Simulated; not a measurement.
# ThTe (WC type): from the first guess to the electronic structure, part 2 of 4

Task: find the zero-pressure cell of ThTe (WC type) and describe its electrons. The start comes from a prototype table, not from a measured structure.

DFT LDA, scalar-relativistic, plane waves, PAW.

## 5. Volume 34.654 Å³/atom, shape and atoms relaxed (LDA, 6×6×4 mesh)

The input, input.yaml:

```yaml
crystal:
  lattice:
    - [4.2762238522, -1.0e-10, 0.0]
    - [-2.138111926, 3.7033184883, 0.0]
    - [0.0, 0.0, 4.3764886864]
  atoms:
    - { symbol: Th, position: [0.0, 0.0, 0.0] }
    - { symbol: Te, position: [0.6666666667, 0.3333333333, 0.5] }
basis:
  ecutwfc: 420
  ecutrho_ratio: 4
kpoints:
  mp_grid: { grid: [6, 6, 4] }
hamiltonian:
  xc: lda
scf:
  occupations: { method: gaussian, width: 0.05 }
output:
  forces: true
  stress: true
  eigenvalues: true
relax:
  f_tol: 0.04
  max_steps: 40
  cell: { stress_tol: 0.4, fix: [volume] }
```

Run with:

```console
$ dft run input.yaml --threads 4 --pin off --max-ram 4096MiB --backend cpu --events-out ev --progress --plain --runs-dir out
```

Standard output:

```text
Warning: RAYON_NUM_THREADS=4 ignored (pool sized by the plan → 4); use --threads N
Engine: dft, aarch64-unknown-linux-gnu
Pseudopotentials: kind: paw
Pseudopotential: Th, paw, valence charge 12, recommended cutoff 420 eV (normal), Th.paw
Pseudopotential: Te, paw, valence charge 16, recommended cutoff 420 eV (normal), Te.paw
Functional definition: SPW92
  exchange = slater_x
  correlation = pw_c
Crystal: 2 atoms, lattice volume = 69.307 Å³
Basis set: ecut = 420 eV, 1341 PW (Γ)
Bands: 18, of which v1, the nominal top of the filled ones, is band 14 counted from 1 (13 counted from 0)
Symmetry: 12 space group operations
Space group: P-6m2 (ITA 187), of the structure as read, at distance tolerance 4.1e-5 Å
k-points: 21 of 144 (time reversal used)
Non-local potential: Th, projectors of the file, l = 0: 3, l = 1: 2, l = 2: 2, l = 3: 3
Non-local potential: Te, projectors of the file, l = 0: 2, l = 1: 2, l = 2: 2, l = 3: 2
PAW form: soft (Blöchl's): semilocal exchange-correlation on the pseudo side does not see the compensation charge
PAW frozen core: Th, regenerated for the run's functional, and the local potential with it (the file was generated under x = pbe(κ = 0.804, μ = 0.2195149727645171), c = pbe(β = 0.06672455060314922))
PAW frozen core: Te, regenerated for the run's functional, and the local potential with it (the file was generated under x = pbe(κ = 0.804, μ = 0.2195149727645171), c = pbe(β = 0.06672455060314922))
PAW one-centre angular grid: Th, 590 points (default); XC on 64 Gauss nodes
PAW one-centre angular grid: Te, 590 points (default); XC on 64 Gauss nodes
Initial density: superposition of atomic densities (neutral atoms: chi_scale 0, normalization atom), corrected by the library's trained network
Initial wavefunctions: pseudopotential atomic-orbital guess
Functional: x = slater, c = lda
SCF iter   1: F=—  HF=-19701.410250 eV  |F-HF|=—  |Δ(HF+E_count)|=         —  Δρ=6.67e-3  dr2=1.75e-2  ethr=1.77e-3  ⟨swp⟩=5.6  Hψ=1784  notcnv=0
preconditioner: auto → Kerker (q_TF=auto, 2.346 Å⁻¹)  [metal: Δε(μ)=0.067 eV  Ē_g=5.563 eV  σ=0.050 eV  W_gap=0.50  n_scr=20 (ndim 8)  ℏωp=14.1 eV  f_vac=0.000  D(μ)=0.85/eV (n_scr^D=2)]
SCF iter   2: F=—  HF=-19701.407652 eV  |F-HF|=—  |Δ(HF+E_count)|=   2.60e-3  Δρ=3.92e-3  dr2=6.14e-3  ethr=6.23e-5  ⟨swp⟩=1.5  Hψ=571  notcnv=0
SCF iter   3: F=—  HF=-19701.407011 eV  |F-HF|=—  |Δ(HF+E_count)|=   6.41e-4  Δρ=6.12e-4  dr2=2.73e-4  ethr=2.19e-5  ⟨swp⟩=3.0  Hψ=671  notcnv=0
SCF iter   4: F=—  HF=-19701.406897 eV  |F-HF|=—  |Δ(HF+E_count)|=   1.14e-4  Δρ=2.51e-4  dr2=8.96e-5  ethr=9.73e-7  ⟨swp⟩=2.0  Hψ=587  notcnv=0
SCF iter   5: F=—  HF=-19701.406878 eV  |F-HF|=—  |Δ(HF+E_count)|=   1.89e-5  Δρ=1.04e-4  dr2=1.50e-5  ethr=3.20e-7  ⟨swp⟩=2.1  Hψ=466  notcnv=0
SCF iter   6: F=—  HF=-19701.406874 eV  |F-HF|=—  |Δ(HF+E_count)|=   4.04e-6  Δρ=3.86e-5  dr2=1.40e-6  ethr=5.35e-8  ⟨swp⟩=2.0  Hψ=457  notcnv=0
SCF iter   7: F=-19701.406873 eV  HF=-19701.406873 eV  |F-HF|=7.94e-9  |Δ(HF+E_count)|=   5.79e-7  Δρ=5.27e-6  dr2=3.69e-8  ethr=3.57e-10  ⟨swp⟩=5.6  Hψ=2064  notcnv=0
SCF 1 converged in 7 iterations: F = -19701.406873 eV  dr2 = 3.69e-8
relax step   1: F+E_penalty+E_count = -19701.40687330 eV  Δ(F+E_penalty+E_count) = +0.000e0 eV  max|allowed force component| = 2.776e-17 eV/Å  Δτ_max = 0.0000 Å  P = -9.020 GPa  Ω = 69.307 Å³  fix = [volume]  reactions: volume -9.020 GPa  (7 SCF iters, dr2 threshold 1.00e-7 eV, accepted)
[... 12 lines left out ...]
relax step   2: F+E_penalty+E_count = -19701.41025538 eV  Δ(F+E_penalty+E_count) = -3.382e-3 eV  max|allowed force component| = 7.980e-17 eV/Å  Δτ_max = 0.0000 Å  P = -9.184 GPa  Ω = 69.307 Å³  energy of the carried Pulay correction = -2.906e-6 eV  fix = [volume]  reactions: volume -9.184 GPa  (5 SCF iters, dr2 threshold 2.00e-7 eV, accepted)
[... 9 lines left out ...]
relax step   3: F+E_penalty+E_count = -19701.41027388 eV  Δ(F+E_penalty+E_count) = -1.850e-5 eV  max|allowed force component| = 7.633e-17 eV/Å  Δτ_max = 0.0000 Å  P = -9.184 GPa  Ω = 69.307 Å³  fix = [volume]  reactions: volume -9.184 GPa  stress off target by 1.63e-1 GPa on what of the cell is left free  SCF on the basis re-selected at this cell (its energy is not comparable with the rows above)  (5 SCF iters)
basis re-selected at this cell: Δ(F+E_penalty+E_count) = -1.850e-5 eV, ΔP = -0.000 GPa vs the last step (what re-selecting the basis moved, of the pressure what is left beyond the Pulay correction that the steps carried, after the strain that the cell walked since its last selection, with what the two solves' SCF thresholds leave and, on support functions, any second-order correction that the steps lacked; it is no measure of the basis error at this ecutwfc). This SCF's stress stands 1.63e-1 GPa from its target on what of the cell is left free (relax.cell.stress_tol is 4.00e-1 GPa) and its largest allowed force component is 7.63e-17 eV/Å (relax.f_tol is 4.00e-2 eV/Å): within both
SCF converged after 5 iterations
Free energy (F): -19701.410274 eV
Harris-Foulkes:  -19701.410274 eV  (|F-HF|=5.46e-11)
Internal energy: -19701.409348 eV  (E = F + TS)
E sigma→0 (E₀):  -19701.409811 eV
Entropy (-TS):   -0.000926 eV (-0.463 meV/atom)
Fermi energy:    11.985869 eV
--- Per-component energies (eV) ---
  E_band       = -279.686114
  E_kinetic    = 402.924119
  E_local      = -1699.006818  (includes V_loc(G=0)·N_el)
  E_nonlocal   = -144.052687
  E_hartree    = 937.360220
  E_xc         = -508.659073
  E_vxc        = -281.933393  (∫ρ·V_xc dr)
  E_paw        = -16200.434003  (= ΣΔE_a)
  E_vpaw       = -432.337618  (= ΣTr[D̂ρ^β])
  E_aug_tail   = -0.000176  (compensation charges beyond the density's cutoff)
  E_ewald      = -2490.460471
  E_core_change = 0.919540  (= ΣΔE_core)
  E_smearing   = -0.000926  (= −TS)
  E_closure    = -0.000000  (closes the sum)
  Σ components = -19701.410274   (vs F -19701.410274, Δ=0.00e0)
--- Forces (eV/Å), atoms counted from 1 ---
  atom   1  Th     0.00000000    -0.00000000    -0.00000000
  atom   2  Te     0.00000000    -0.00000000    -0.00000000
  max |Σ_I F_I| component: 1.85e-16 eV/Å
--- Stress (GPa, compression-positive) ---
       -9.265612       0.000000       0.000000
        0.000000      -9.265612      -0.000000
        0.000000      -0.000000      -9.020581
  P = ⅓ Tr σ = -9.1839 GPa (-91.839 kbar)
--- Band table (eV; the first three rows and the last of 21) ---
  k-point 0: bands = ["-28.8452", "-25.4428", "-25.4428", "-25.4348", "-25.4214", "-25.4214", "-6.6046", "-6.3370", "-6.3370", "-0.6241", "9.2973", "9.3192", "9.3192", "9.9708", "11.8729", "12.7332", "12.7332", "12.8047"]
  k-point 1: bands = ["-28.8426", "-25.4430", "-25.4430", "-25.4343", "-25.4213", "-25.4213", "-6.7865", "-6.3252", "-6.3252", "-0.1410", "7.3045", "9.3577", "9.3577", "11.3981", "12.1908", "12.4160", "12.4160", "12.8687"]
  k-point 2: bands = ["-28.8401", "-25.4432", "-25.4432", "-25.4338", "-25.4213", "-25.4213", "-6.9529", "-6.3132", "-6.3132", "0.4003", "6.1286", "9.3728", "9.3728", "12.2633", "12.2633", "12.3004", "12.5463", "12.8472"]
  k-point 20: bands = ["-28.8244", "-25.4437", "-25.4413", "-25.4327", "-25.4204", "-25.4201", "-6.7315", "-6.6316", "-6.5716", "0.1227", "7.0974", "7.9550", "8.9560", "12.1239", "12.3942", "12.8524", "12.9107", "12.9661"]
--- Relaxed structure (2 steps of the walk, 2 accepted, 1 SCFs on fresh bases) ---
  F+E_penalty+E_count = -19701.41027388 eV   max|allowed force component| = 7.633e-17 eV/Å   (the final SCF, on the basis selected at the relaxed cell)
  cell:  # Å, volume = 69.3070 Å³
    - [4.2486410898586815, -1.0704017770813813e-10, -5.137042815622678e-19]
    - [-2.124320544836641, 3.6794311154335415, 2.5685214076992473e-19]
    - [-5.2574913150610395e-19, -9.575922921503633e-34, 4.433498679005558]
  atoms:
    - { symbol: Th, position: [-3.700743415524894e-17, -2.773627598959137e-34, -5.867504240319689e-35] }
    - { symbol: Te, position: [0.6666666666666665, 0.33333333333333326, 0.49999999999999994] }
```

Wall time 5.5 s (4 threads of Arm Neoverse N1, shared host); peak memory 0.45 GiB.

Step by step:

```csv
step,energy from step 1 (meV/atom),largest force component (eV/Å),pressure (GPa),volume (Å³/atom)
1,0.0,0.000,-9.02,34.654
2,-1.7,0.000,-9.18,34.654
3,-1.7,0.000,-9.18,34.654
```

Step 1 is the start. Step 3 repeats the geometry before it on a plane-wave basis chosen anew for the final cell, which leaves the energy as it was.

This gives: volume 34.654 Å³/atom, pressure -9.18 GPa, a metal on this mesh.

## 6. Volume 32.921 Å³/atom, shape and atoms relaxed (LDA, 6×6×4 mesh)

input.yaml, as its differences from that of step 5:

```diff
@@ -2,5 +2,5 @@
   lattice:
-    - [4.2762238522, -1.0e-10, 0.0]
-    - [-2.138111926, 3.7033184883, 0.0]
-    - [0.0, 0.0, 4.3764886864]
+    - [4.1766163098, -1.0e-10, 0.0]
+    - [-2.0883081548, 3.6170558262, 0.0]
+    - [0.0, 0.0, 4.358340114]
   atoms:
```

Run with:

```console
$ dft run input.yaml --threads 4 --pin off --max-ram 4096MiB --backend cpu --events-out ev --progress --plain --runs-dir out
```

Standard output:

```text
Warning: RAYON_NUM_THREADS=4 ignored (pool sized by the plan → 4); use --threads N
[... 7 set-up lines as earlier in the session ...]
Crystal: 2 atoms, lattice volume = 65.842 Å³
Basis set: ecut = 420 eV, 1245 PW (Γ)
Bands: 18, of which v1, the nominal top of the filled ones, is band 14 counted from 1 (13 counted from 0)
[... 1 set-up line as earlier in the session ...]
Space group: P-6m2 (ITA 187), of the structure as read, at distance tolerance 4.0e-5 Å
k-points: 21 of 144 (time reversal used)
[... 10 set-up lines as earlier in the session ...]
SCF iter   1: F=—  HF=-19701.585356 eV  |F-HF|=—  |Δ(HF+E_count)|=         —  Δρ=6.90e-3  dr2=1.78e-2  ethr=1.77e-3  ⟨swp⟩=5.8  Hψ=1805  notcnv=0
preconditioner: auto → Resta (q_TF=auto, 2.366 Å⁻¹)  ε∞=7.4  [insulator: Δε(μ)=0.084 eV  Ē_g=5.703 eV  σ=0.050 eV  W_gap=0.50  n_scr=20 (ndim 8)  ℏωp=14.5 eV  f_vac=0.000  D(μ)=0.72/eV (n_scr^D=0)  ε∞_Penn≈7.4]
SCF iter   2: F=—  HF=-19701.582241 eV  |F-HF|=—  |Δ(HF+E_count)|=   3.12e-3  Δρ=3.88e-3  dr2=5.32e-3  ethr=6.36e-5  ⟨swp⟩=1.6  Hψ=574  notcnv=0
SCF iter   3: F=—  HF=-19701.581611 eV  |F-HF|=—  |Δ(HF+E_count)|=   6.30e-4  Δρ=4.85e-4  dr2=1.38e-4  ethr=1.90e-5  ⟨swp⟩=2.9  Hψ=659  notcnv=0
SCF iter   4: F=—  HF=-19701.581554 eV  |F-HF|=—  |Δ(HF+E_count)|=   5.66e-5  Δρ=1.69e-4  dr2=2.89e-5  ethr=4.91e-7  ⟨swp⟩=2.0  Hψ=633  notcnv=0
SCF iter   5: F=—  HF=-19701.581546 eV  |F-HF|=—  |Δ(HF+E_count)|=   8.65e-6  Δρ=5.32e-5  dr2=3.14e-6  ethr=1.03e-7  ⟨swp⟩=2.0  Hψ=449  notcnv=0
SCF iter   6: F=—  HF=-19701.581545 eV  |F-HF|=—  |Δ(HF+E_count)|=   6.46e-7  Δρ=1.46e-5  dr2=1.94e-7  ethr=1.12e-8  ⟨swp⟩=2.0  Hψ=448  notcnv=0
SCF iter   7: F=-19701.581545 eV  HF=-19701.581545 eV  |F-HF|=1.86e-9  |Δ(HF+E_count)|=   5.60e-8  Δρ=2.46e-6  dr2=3.98e-9  ethr=3.57e-10  ⟨swp⟩=7.1  Hψ=1837  notcnv=0
SCF 1 converged in 7 iterations: F = -19701.581545 eV  dr2 = 3.98e-9
relax step   1: F+E_penalty+E_count = -19701.58154514 eV  Δ(F+E_penalty+E_count) = +0.000e0 eV  max|allowed force component| = 3.238e-17 eV/Å  Δτ_max = 0.0000 Å  P = -6.509 GPa  Ω = 65.842 Å³  fix = [volume]  reactions: volume -6.509 GPa  (7 SCF iters, dr2 threshold 1.00e-7 eV, accepted)
[... 11 lines left out ...]
relax step   2: F+E_penalty+E_count = -19701.58471990 eV  Δ(F+E_penalty+E_count) = -3.175e-3 eV  max|allowed force component| = 1.388e-16 eV/Å  Δτ_max = 0.0000 Å  P = -6.712 GPa  Ω = 65.842 Å³  energy of the carried Pulay correction = -5.353e-6 eV  fix = [volume]  reactions: volume -6.712 GPa  (5 SCF iters, dr2 threshold 2.00e-7 eV, accepted)
[... 8 lines left out ...]
relax step   3: F+E_penalty+E_count = -19701.58473255 eV  Δ(F+E_penalty+E_count) = -1.265e-5 eV  max|allowed force component| = 1.480e-16 eV/Å  Δτ_max = 0.0000 Å  P = -6.712 GPa  Ω = 65.842 Å³  fix = [volume]  reactions: volume -6.712 GPa  stress off target by 1.55e-1 GPa on what of the cell is left free  SCF on the basis re-selected at this cell (its energy is not comparable with the rows above)  (4 SCF iters)
basis re-selected at this cell: Δ(F+E_penalty+E_count) = -1.265e-5 eV, ΔP = +0.000 GPa vs the last step (what re-selecting the basis moved, of the pressure what is left beyond the Pulay correction that the steps carried, after the strain that the cell walked since its last selection, with what the two solves' SCF thresholds leave and, on support functions, any second-order correction that the steps lacked; it is no measure of the basis error at this ecutwfc). This SCF's stress stands 1.55e-1 GPa from its target on what of the cell is left free (relax.cell.stress_tol is 4.00e-1 GPa) and its largest allowed force component is 1.48e-16 eV/Å (relax.f_tol is 4.00e-2 eV/Å): within both
SCF converged after 4 iterations
Free energy (F): -19701.584733 eV
Harris-Foulkes:  -19701.584733 eV  (|F-HF|=8.37e-11)
Internal energy: -19701.583705 eV  (E = F + TS)
E sigma→0 (E₀):  -19701.584219 eV
Entropy (-TS):   -0.001028 eV (-0.514 meV/atom)
Fermi energy:    12.758599 eV
--- Per-component energies (eV) ---
  E_band       = -258.242516
  E_kinetic    = 404.957375
  E_local      = -1631.831976  (includes V_loc(G=0)·N_el)
  E_nonlocal   = -143.924875
  E_hartree    = 914.078109
  E_xc         = -509.714089
  E_vxc        = -283.294610  (∫ρ·V_xc dr)
  E_paw        = -16200.457120  (= ΣΔE_a)
  E_vpaw       = -432.304449  (= ΣTr[D̂ρ^β])
  E_aug_tail   = -0.000209  (compensation charges beyond the density's cutoff)
  E_ewald      = -2535.610460
  E_core_change = 0.919540  (= ΣΔE_core)
  E_smearing   = -0.001028  (= −TS)
  E_closure    = -0.000000  (closes the sum)
  Σ components = -19701.584733   (vs F -19701.584733, Δ=0.00e0)
--- Forces (eV/Å), atoms counted from 1 ---
  atom   1  Th     0.00000000    -0.00000000     0.00000000
  atom   2  Te     0.00000000    -0.00000000     0.00000000
  max |Σ_I F_I| component: 3.79e-16 eV/Å
--- Stress (GPa, compression-positive) ---
       -6.789655       0.000000       0.000000
        0.000000      -6.789655       0.000000
        0.000000       0.000000      -6.556597
  P = ⅓ Tr σ = -6.7120 GPa (-67.120 kbar)
--- Band table (eV; the first three rows and the last of 21) ---
  k-point 0: bands = ["-27.9358", "-24.6941", "-24.6941", "-24.6850", "-24.6699", "-24.6699", "-5.7623", "-5.4140", "-5.4140", "-0.0322", "10.0140", "10.1271", "10.1271", "10.5718", "12.7270", "13.5944", "13.5944", "13.6651"]
  k-point 1: bands = ["-27.9329", "-24.6943", "-24.6943", "-24.6845", "-24.6698", "-24.6698", "-5.9785", "-5.4009", "-5.4009", "0.5277", "7.9579", "10.1661", "10.1661", "12.0651", "12.9928", "13.2309", "13.2309", "13.7430"]
  k-point 2: bands = ["-27.9300", "-24.6945", "-24.6945", "-24.6840", "-24.6698", "-24.6698", "-6.1726", "-5.3877", "-5.3877", "1.1587", "6.7244", "10.1817", "10.1817", "13.0494", "13.0494", "13.0729", "13.3567", "13.7189"]
  k-point 20: bands = ["-27.9078", "-24.6954", "-24.6919", "-24.6825", "-24.6685", "-24.6681", "-5.8828", "-5.7944", "-5.7177", "0.8012", "7.6623", "8.7208", "9.7024", "12.8969", "13.2278", "13.7442", "13.8113", "13.8122"]
--- Relaxed structure (2 steps of the walk, 2 accepted, 1 SCFs on fresh bases) ---
  F+E_penalty+E_count = -19701.58473255 eV   max|allowed force component| = 1.480e-16 eV/Å   (the final SCF, on the basis selected at the relaxed cell)
  cell:  # Å, volume = 65.8417 Å³
    - [4.150221231104326, -1.0705406447707792e-10, -4.915198838846565e-19]
    - [-2.0751106154594514, 3.594197017515401, 2.4575994193134735e-19]
    - [-5.129058232463967e-19, -9.700662943381486e-34, 4.413953799384052]
  atoms:
    - { symbol: Th, position: [-3.700743415524894e-17, 1.703865275609876e-33, -2.117414904635757e-35] }
    - { symbol: Te, position: [0.6666666666666665, 0.33333333333333337, 0.5] }
```

Run time: 5.2 s. Hardware: 4 threads of Arm Neoverse N1, shared host; peak memory 0.45 GiB.

The steps of the relaxation:

```csv
step,energy from step 1 (meV/atom),largest force component (eV/Å),pressure (GPa),volume (Å³/atom)
1,0.0,0.000,-6.51,32.921
2,-1.6,0.000,-6.71,32.921
3,-1.6,0.000,-6.71,32.921
```

Step 1 is the start. Step 3 repeats the geometry before it on a plane-wave basis chosen anew for the final cell, which leaves the energy as it was. The run keeps the 12 symmetry operations that it found, so it can't reach a distortion that breaks them.

Read off: volume 32.921 Å³/atom, pressure -6.71 GPa, a metal on this mesh.

(Continued in part 3 of 4.)
